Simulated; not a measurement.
This script for the Python package of the program (0.2.0) starts 2 runs on CH3Cl3Ge, SMILES Cl[C](Cl)(Cl)[GeH3]. What input does the engine get in each?

`spin.py`:
```python
'''Gap between spin states of CH3Cl3Ge at one geometry.'''

import warnings

import dft as az
from ase import Atoms


def main() -> None:
    warnings.simplefilter('ignore', az.DeckWarning)

    atoms = Atoms(['Cl', 'C', 'Cl', 'Cl', 'Ge', 'H', 'H', 'H'], positions=[
        (1.7218, -0.3752, 1.4359),
        (0.9319, -0.0701, -0.1273),
        (1.5508, 1.4465, -0.8186),
        (1.2782, -1.4135, -1.2391),
        (-0.9893, 0.0744, 0.1351),
        (-1.2896, 1.2459, 1.1045),
        (-1.5273, -1.2483, 0.7378),
        (-1.6764, 0.3404, -1.2284),
    ])
    geometry = az.Crystal.molecule_from_ase(atoms)

    model = geometry.calculation().basis(gaussian='cc-pVDZ').functional('CAM-B3LYP')
    found = {}
    for unpaired in [0, 2]:
        data = model.spin('collinear', total=unpaired).run().report
        s = unpaired / 2
        found[unpaired] = data['free_energy_ev']
        print(f'2S+1 = {unpaired + 1}: E = {found[unpaired]:.5f} eV, <S^2> = {abs(data["mean_field"]["state"]["spin_squared"]):.3f} (pure state {s * (s + 1):.2f})')
    lowest = min(found, key=found.get)
    for unpaired, e in found.items():
        print(f'multiplicity {unpaired + 1}: {23.060548 * (e - found[lowest]):.1f} kcal/mol above the lowest')


if __name__ == '__main__':
    main()
```

Run 1:
```yaml
crystal:
  periodic: [false, false, false]
  atoms:
    - { symbol: Cl, position_ang: [1.7218, -0.3752, 1.4359] }
    - { symbol: C, position_ang: [0.9319, -0.0701, -0.1273] }
    - { symbol: Cl, position_ang: [1.5508, 1.4465, -0.8186] }
    - { symbol: Cl, position_ang: [1.2782, -1.4135, -1.2391] }
    - { symbol: Ge, position_ang: [-0.9893, 0.0744, 0.1351] }
    - { symbol: H, position_ang: [-1.2896, 1.2459, 1.1045] }
    - { symbol: H, position_ang: [-1.5273, -1.2483, 0.7378] }
    - { symbol: H, position_ang: [-1.6764, 0.3404, -1.2284] }
basis:
  gaussian:
    orbitals: cc-pVDZ
hamiltonian:
  xc: cam_b3lyp
magnetization:
  spin_polarized: true
  initial_magnetization: 0.0
```

Run 2, against run 1:
```diff
-  initial_magnetization: 0.0
+  initial_magnetization: 2.0
```

```console
$ python spin.py
2S+1 = 1: E = -95174.51552 eV, <S^2> = 0.000 (pure state 0.00)
2S+1 = 3: E = -95168.45343 eV, <S^2> = 2.007 (pure state 2.00)
multiplicity 1: 0.0 kcal/mol above the lowest
multiplicity 3: 139.8 kcal/mol above the lowest
```

In order: multiplicity 1 (+0.00 eV) and multiplicity 3 (+6.06 eV), all at the one geometry.

What to keep in mind:
- Total energies depend on the basis set; only differences at equal settings carry meaning.
- The geometry is a force-field or estimated start, not a minimum of this method, and the basis set is short of its limit. All parts are taken at fixed geometry, without zero-point energy.
- Timing: 75 s on 1 thread of Arm Neoverse V2, on a shared host, peak memory 0.63 GiB.

(Lines on the test bed's own set-up are left out of the output.)
